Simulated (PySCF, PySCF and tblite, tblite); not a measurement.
# C₅H₁₁BO₂: a path driven as a shift of bonds, and NMR exchange, part 3 of 3

PySCF and tblite. Atoms count from 0. Earlier steps stand in the parts before.

### 14 Shieldings, start: PBE/pcSseg-1

What the job is given:

```
{"job": {"kind": "nmr", "xc": "PBE", "basis": "pcSseg-1", "pop": false}, "charge": 0, "multiplicity": 1}
C      1.514605    -1.170504    -1.409256
C      1.416649    -1.624263    -0.157048
C      0.656801    -0.977983     0.966274
B     -0.077730     0.372814     0.585234
O      0.464413     1.541012     1.015318
C     -0.114398     2.780941     0.698068
O     -1.223117     0.442030    -0.150492
C     -1.925416    -0.690235    -0.587671
H      1.016965    -0.248869    -1.731715
H      2.100331    -1.702668    -2.163195
H      1.942991    -2.554834     0.094314
H     -0.069345    -1.710938     1.366616
H      1.353101    -0.778580     1.798977
H     -1.210201     2.763116     0.809852
H      0.114647     3.071221    -0.341195
H      0.306638     3.540598     1.372605
H     -2.454946    -1.181500     0.246828
H     -1.261420    -1.429334    -1.065323
H     -2.676819    -0.368717    -1.324058
```

The program printed:

```text
coarse grid: 15512 points
cycle   1  E = -371.7203076407  dE =  7.156e-01  |g| = 9.617e-01  |ddm| = 3.755e+00
cycle   2  E = -371.2862675977  dE =  4.340e-01  |g| = 1.760e+00  |ddm| = 2.456e+00
cycle   3  E = -371.9009004562  dE = -6.146e-01  |g| = 2.210e-01  |ddm| = 1.816e+00
cycle   4  E = -371.9101549000  dE = -9.254e-03  |g| = 7.292e-02  |ddm| = 2.009e-01
cycle   5  E = -371.9112405759  dE = -1.086e-03  |g| = 3.038e-02  |ddm| = 7.487e-02
cycle   6  E = -371.9113945722  dE = -1.540e-04  |g| = 1.591e-02  |ddm| = 3.133e-02
cycle   7  E = -371.9114577991  dE = -6.323e-05  |g| = 2.280e-03  |ddm| = 1.342e-02
cycle   8  E = -371.9114587957  dE = -9.966e-07  |g| = 1.357e-03  |ddm| = 2.766e-03
final grid: 148760 points
cycle   9  E = -372.0013890619  dE = -1.649e-05  |g| = 2.185e-02  |ddm| = 3.884e-02
cycle  10  E = -372.0011624188  dE =  2.266e-04  |g| = 4.069e-02  |ddm| = 3.919e-02
cycle  11  E = -372.0014818863  dE = -3.195e-04  |g| = 4.813e-03  |ddm| = 2.700e-02
cycle  12  E = -372.0014871386  dE = -5.252e-06  |g| = 8.939e-04  |ddm| = 4.147e-03
cycle  13  E = -372.0014873267  dE = -1.881e-07  |g| = 3.396e-04  |ddm| = 9.792e-04
cycle  14  E = -372.0014873561  dE = -2.940e-08  |g| = 5.680e-05  |ddm| = 3.029e-04
cycle  15  E = -372.0014873568  dE = -6.859e-10  |g| = 1.907e-05  |ddm| = 6.423e-05
converged SCF energy = -372.0014873568

GIAO shielding tensors (ppm)
atom      isotropic    diamagn.    paramagn.     s11        s22        s33       span
  0 C       59.942     257.476    -197.534    -48.261     78.996    149.092    197.353
  1 C       35.164     254.210    -219.047    -82.789     36.542    151.738    234.528
  2 C      156.647     256.154     -99.507    145.133    150.327    174.482     29.350
  3 B       66.576     199.066    -132.490     53.665     62.385     83.678     30.013
  4 O      208.734     395.408    -186.674     73.672    232.626    319.904    246.232
  5 C      127.716     242.467    -114.751     99.431    106.616    177.101     77.670
  6 O      205.385     397.815    -192.430     23.209    257.324    335.621    312.413
  7 C      125.720     245.372    -119.652     98.104     99.093    179.963     81.859
  8 H       26.068      34.559      -8.491     23.391     25.270     29.542      6.151
  9 H       26.055      28.713      -2.658     23.704     25.172     29.290      5.586
 10 H       25.048      29.209      -4.161     23.143     24.767     27.235      4.092
 11 H       29.527      32.557      -3.030     26.692     28.208     33.680      6.988
 12 H       29.501      31.779      -2.277     25.734     28.530     34.240      8.506
 13 H       27.184      29.044      -1.861     23.185     25.893     32.473      9.288
 14 H       27.602      29.319      -1.717     23.687     25.490     33.630      9.944
 15 H       27.682      27.084       0.598     23.616     25.887     33.543      9.927
 16 H       27.571      29.718      -2.147     24.150     25.093     33.470      9.320
 17 H       27.115      31.622      -4.508     22.908     27.588     30.848      7.939
 18 H       27.514      28.811      -1.297     23.662     25.601     33.280      9.618
```

Wall time 33 s (1 thread of Arm Neoverse V2, shared host); peak memory 0.72 GiB.

In short: HOMO -6.18 eV, LUMO -0.60 eV; dipole 1.36 D.

### 15 Single-point energy, saddle of leg 1: PBE/pcSseg-1

What the job is given:

```
{"job": {"kind": "sp", "xc": "PBE", "basis": "pcSseg-1", "pop": false}, "charge": 0, "multiplicity": 1}
C      1.287115    -0.341501    -0.871814
C      0.982214    -1.357514     0.052639
C      0.906414    -1.171778     1.434379
B      0.010158     0.096847     0.390787
O      0.432577     1.291622     0.988415
C      0.174258     2.460469     0.266951
O     -1.348729    -0.000193     0.090930
C     -1.920223    -0.956609    -0.731381
H      2.050131     0.407722    -0.651918
H      1.077722    -0.535724    -1.925286
H      0.381263    -2.185388    -0.343341
H      0.374803    -1.916982     2.027551
H      1.572310    -0.487800     1.961833
H     -0.891292     2.545719    -0.007332
H      0.769815     2.506962    -0.667021
H      0.446573     3.325798     0.889796
H     -1.905395    -1.969204    -0.281257
H     -1.424504    -1.018545    -1.720086
H     -2.975210    -0.693900    -0.903845
```

The program printed:

```text
coarse grid: 15512 points
cycle   1  E = -371.6475549244  dE =  9.202e-01  |g| = 1.008e+00  |ddm| = 3.809e+00
cycle   2  E = -370.9076632915  dE =  7.399e-01  |g| = 2.146e+00  |ddm| = 4.224e+00
cycle   3  E = -371.8318998681  dE = -9.242e-01  |g| = 2.867e-01  |ddm| = 3.565e+00
cycle   4  E = -371.8496980669  dE = -1.780e-02  |g| = 1.039e-01  |ddm| = 3.324e-01
cycle   5  E = -371.8523049922  dE = -2.607e-03  |g| = 2.066e-02  |ddm| = 9.271e-02
cycle   6  E = -371.8523537634  dE = -4.877e-05  |g| = 1.389e-02  |ddm| = 2.883e-02
cycle   7  E = -371.8523953166  dE = -4.155e-05  |g| = 2.469e-03  |ddm| = 1.421e-02
cycle   8  E = -371.8523963739  dE = -1.057e-06  |g| = 1.501e-03  |ddm| = 3.790e-03
final grid: 148760 points
cycle   9  E = -371.9410441201  dE = -4.622e-05  |g| = 2.082e-02  |ddm| = 4.727e-02
cycle  10  E = -371.9408332902  dE =  2.108e-04  |g| = 3.874e-02  |ddm| = 4.018e-02
cycle  11  E = -371.9411282784  dE = -2.950e-04  |g| = 4.989e-03  |ddm| = 3.049e-02
cycle  12  E = -371.9411343864  dE = -6.108e-06  |g| = 7.949e-04  |ddm| = 6.119e-03
cycle  13  E = -371.9411344905  dE = -1.040e-07  |g| = 4.835e-04  |ddm| = 1.285e-03
cycle  14  E = -371.9411345538  dE = -6.330e-08  |g| = 5.669e-05  |ddm| = 5.817e-04
cycle  15  E = -371.9411345545  dE = -7.459e-10  |g| = 1.762e-05  |ddm| = 8.266e-05
converged SCF energy = -371.9411345545
```

It took 25 s on 1 thread of Arm Neoverse V2, shared host; peak memory 0.49 GiB.

In short: HOMO -5.18 eV, LUMO -1.41 eV; dipole 2.20 D.

### 16 Shieldings, end: PBE/pcSseg-1

What the job is given:

```
{"job": {"kind": "nmr", "xc": "PBE", "basis": "pcSseg-1", "pop": false}, "charge": 0, "multiplicity": 1}
C      1.128541    -0.690031    -0.743016
C      1.238781    -1.732804     0.332785
C      0.644255    -1.701681     1.528173
B      0.200351     0.543166    -0.385145
O      0.797098     1.712312    -0.038358
C      0.058833     2.854270     0.313494
O     -1.162249     0.502227    -0.394786
C     -1.894376    -0.635459    -0.762881
H      2.139192    -0.314443    -0.978982
H      0.778135    -1.179259    -1.671662
H      1.879822    -2.593741     0.100779
H      0.789492    -2.502960     2.257217
H     -0.007061    -0.873901     1.829267
H     -0.908755     2.595333     0.770684
H     -0.136977     3.478605    -0.574565
H      0.651872     3.446015     1.026607
H     -1.523313    -1.545837    -0.264321
H     -1.864341    -0.796301    -1.854390
H     -2.943816    -0.481278    -0.471607
```

The program printed:

```text
coarse grid: 15512 points
cycle   1  E = -371.7200294862  dE =  7.162e-01  |g| = 9.616e-01  |ddm| = 3.753e+00
cycle   2  E = -371.2908698988  dE =  4.292e-01  |g| = 1.754e+00  |ddm| = 2.423e+00
cycle   3  E = -371.9006520867  dE = -6.098e-01  |g| = 2.194e-01  |ddm| = 1.781e+00
cycle   4  E = -371.9097525371  dE = -9.100e-03  |g| = 7.290e-02  |ddm| = 1.984e-01
cycle   5  E = -371.9108253629  dE = -1.073e-03  |g| = 3.078e-02  |ddm| = 7.432e-02
cycle   6  E = -371.9109845627  dE = -1.592e-04  |g| = 1.553e-02  |ddm| = 3.114e-02
cycle   7  E = -371.9110435408  dE = -5.898e-05  |g| = 2.332e-03  |ddm| = 1.303e-02
cycle   8  E = -371.9110445934  dE = -1.053e-06  |g| = 1.364e-03  |ddm| = 2.812e-03
final grid: 148760 points
cycle   9  E = -372.0012850776  dE = -1.898e-05  |g| = 2.158e-02  |ddm| = 3.639e-02
cycle  10  E = -372.0010608590  dE =  2.242e-04  |g| = 4.033e-02  |ddm| = 3.872e-02
cycle  11  E = -372.0013749492  dE = -3.141e-04  |g| = 4.815e-03  |ddm| = 2.686e-02
cycle  12  E = -372.0013802852  dE = -5.336e-06  |g| = 9.285e-04  |ddm| = 4.189e-03
cycle  13  E = -372.0013804830  dE = -1.978e-07  |g| = 3.472e-04  |ddm| = 9.863e-04
cycle  14  E = -372.0013805140  dE = -3.099e-08  |g| = 5.528e-05  |ddm| = 3.139e-04
cycle  15  E = -372.0013805146  dE = -6.092e-10  |g| = 2.224e-05  |ddm| = 6.262e-05
converged SCF energy = -372.0013805146

GIAO shielding tensors (ppm)
atom      isotropic    diamagn.    paramagn.     s11        s22        s33       span
  0 C      156.534     256.187     -99.654    145.114    150.298    174.189     29.074
  1 C       35.138     254.214    -219.076    -82.874     36.391    151.898    234.772
  2 C       59.944     257.411    -197.466    -48.298     78.857    149.274    197.572
  3 B       66.927     199.056    -132.129     54.223     62.473     84.084     29.861
  4 O      208.976     395.531    -186.555     73.113    231.789    322.027    248.914
  5 C      128.018     242.943    -114.924     97.482    108.709    177.864     80.382
  6 O      207.135     397.683    -190.548     22.818    262.269    336.317    313.499
  7 C      125.693     245.286    -119.593     97.992     99.072    180.015     82.023
  8 H       29.504      31.783      -2.279     25.737     28.464     34.310      8.573
  9 H       29.528      32.596      -3.068     26.672     28.240     33.673      7.001
 10 H       25.046      29.216      -4.170     23.162     24.748     27.229      4.067
 11 H       26.064      28.700      -2.636     23.699     25.205     29.286      5.587
 12 H       26.106      34.499      -8.393     23.385     25.365     29.568      6.183
 13 H       26.901      29.994      -3.093     22.692     26.154     31.857      9.165
 14 H       27.712      27.733      -0.020     23.852     25.278     34.007     10.155
 15 H       27.695      27.711      -0.017     23.675     25.796     33.613      9.938
 16 H       27.156      31.589      -4.433     22.935     27.638     30.895      7.959
 17 H       27.548      29.689      -2.141     24.162     25.055     33.427      9.264
 18 H       27.531      28.740      -1.210     23.663     25.617     33.311      9.648
```

Run time: 33 s. Hardware: 1 thread of Arm Neoverse V2, shared host; peak memory 0.71 GiB.

In short: HOMO -6.18 eV, LUMO -0.59 eV; dipole 1.33 D.

### 17 Second level: PBE/pcSseg-1 + D3(BJ)

What the job is given:

```
{"job": {"smiles": "C=CCB(OC)OC", "charge": 0, "mult": 1, "motion": "shift", "what": "1,3-shift of an allyl metalloid", "atoms": [3, 2, 0], "drives": [{"terms": [["d", [3, 2], 1], ["d", [3, 0], -1]], "neg": true, "n": 14}], "study": "path", "level": {"kind": "nmr", "xc": "PBE", "basis": "pcSseg-1", "wide": true}, "fields": [200, 400, 500], "first": 1, "seed": 711, "refine": {"xc": "PBE0", "basis": "def2-SVP"}, "kind": "pathvar"}, "charge": 0, "multiplicity": 1}
C      1.570835    -1.171335    -1.378302
C      1.316855    -1.689908    -0.190869
C      0.702885    -0.946638     0.959726
B     -0.086032     0.395400     0.556015
O      0.445751     1.567510     0.963812
C     -0.148289     2.817056     0.686039
O     -1.259295     0.421357    -0.135488
C     -1.928590    -0.731716    -0.579136
H      1.328047    -0.146419    -1.606065
H      2.032656    -1.743460    -2.165856
H      1.578967    -2.722716     0.009753
H      0.034555    -1.630208     1.491384
H      1.503596    -0.696991     1.660371
H     -1.235671     2.735389     0.647477
H      0.212529     3.191785    -0.275047
H      0.147917     3.506872     1.477464
H     -2.355276    -1.279299     0.266305
H     -1.253176    -1.395409    -1.124199
H     -2.734512    -0.407961    -1.239252
```

The program printed:

```text
stationary points (kcal/mol above the start)
  n  kind          group   xTB      DFT    lowest mode
  0  minimum      C1       0.00     0.00      14.5
  1  saddle       C1      38.65    37.50    -510.6
  2  minimum      C1       0.01     0.08       1.2

GFN2-xTB energies: T/K, barrier G, reaction G (kcal/mol), k forward, k back (1/s)
 150.00    38.23    -0.13   6.18e-44   3.95e-44
 200.00    38.51    -0.18   3.45e-30   2.18e-30
 250.00    38.78    -0.23   6.51e-22   4.07e-22
 298.15    39.04    -0.28   1.51e-16   9.41e-17
 350.00    39.30    -0.33   2.11e-12   1.31e-12
 400.00    39.54    -0.38   2.08e-09   1.29e-09
 500.00    39.99    -0.48   3.45e-05   2.12e-05

PBE0-D3(BJ)/def2-SVP energies: T/K, barrier G, reaction G (kcal/mol), k forward, k back (1/s)
 150.00    35.92    -0.09   1.45e-40   1.09e-40
 200.00    36.20    -0.14   1.17e-27   8.31e-28
 250.00    36.47    -0.18   6.86e-20   4.73e-20
 298.15    36.72    -0.23   7.51e-15   5.07e-15
 350.00    36.98    -0.28   5.89e-11   3.91e-11
 400.00    37.22    -0.33   3.83e-08   2.51e-08
 500.00    37.68    -0.44   0.000355   0.000229

revPBE/pcSseg-1 + D3(BJ) energies: T/K, barrier G, reaction G (kcal/mol), k forward, k back (1/s)
 150.00    38.08    -0.02   1.04e-43   9.74e-44
 200.00    38.36    -0.07   5.09e-30   4.29e-30
 250.00    38.63    -0.12   8.88e-22      7e-22
 298.15    38.88    -0.17   1.96e-16   1.48e-16
 350.00    39.14    -0.22   2.64e-12   1.93e-12
 400.00    39.38    -0.27   2.53e-09    1.8e-09
 500.00    39.84    -0.37   4.03e-05   2.78e-05

PBE/pcSseg-1 + D3(BJ) energies: T/K, barrier G, reaction G (kcal/mol), k forward, k back (1/s)
 150.00    37.08    -0.06   2.91e-42   2.37e-42
 200.00    37.36    -0.11    6.2e-29    4.7e-29
 250.00    37.64    -0.16   6.56e-21   4.75e-21
 298.15    37.89    -0.21   1.05e-15   7.39e-16
 350.00    38.15    -0.26    1.1e-11   7.58e-12
 400.00    38.39    -0.31   8.82e-09   5.97e-09
 500.00    38.84    -0.41    0.00011   7.25e-05
```

Wall time 17 min (1 thread of Arm Neoverse V2, shared host); peak memory 0.72 GiB. This counts the runs that the step sums up.

Barriers by level (kcal/mol; entropies in cal/(mol K)). Zero-point and thermal terms come from xTB in every row. ΔG‡ leaves symmetry out; the rate counts one path; effective ΔG‡, where given, is the barrier that would give that rate by Eyring's equation alone:

```csv
level,ΔE‡,with zero-point,ΔH‡,ΔS‡,ΔG‡ (298 K),ΔE of reaction,k at 298 K (1/s),effective ΔG‡
GFN2-xTB,38.65,37.57,36.79,-7.5,39.04,0.01,1.5e-16,39.04
PBE0-D3(BJ)/def2-SVP,36.33,35.25,34.48,-7.5,36.72,0.05,7.5e-15,36.72
revPBE/pcSseg-1 + D3(BJ),38.49,37.41,36.64,-7.5,38.88,0.12,2e-16,38.88
PBE/pcSseg-1 + D3(BJ),37.50,36.42,35.64,-7.5,37.89,0.08,1e-15,37.89
```

### 18 What came out

The summary covers parts 1 to 3.

```
                               quantity                                                            value
     barrier (revPBE/pcSseg-1 + D3(BJ))                               ΔE‡ 38.5, ΔG‡(298 K) 38.9 kcal/mol
                     barrier (GFN2-xTB)                                                ΔE‡ 38.6 kcal/mol
                          rate at 298 K                                                        2e-16 s⁻¹
                        end of the path  0.1 kcal/mol from the start (xTB finds it level with the start)
stages that failed or stayed incomplete                                                                1
```

**Reading.** The barrier is 38.5 kcal/mol at the DFT level (xTB: 38.6); with thermal terms and the count of paths the DFT value gives a rate of 2e-16 s⁻¹ at 298 K. An error of 1.4 kcal/mol changes that rate tenfold. It was not proven that each saddle links the two ends. PBE/pcSseg-1 + D3(BJ) moves the barrier from 38.5 to 37.5 kcal/mol.
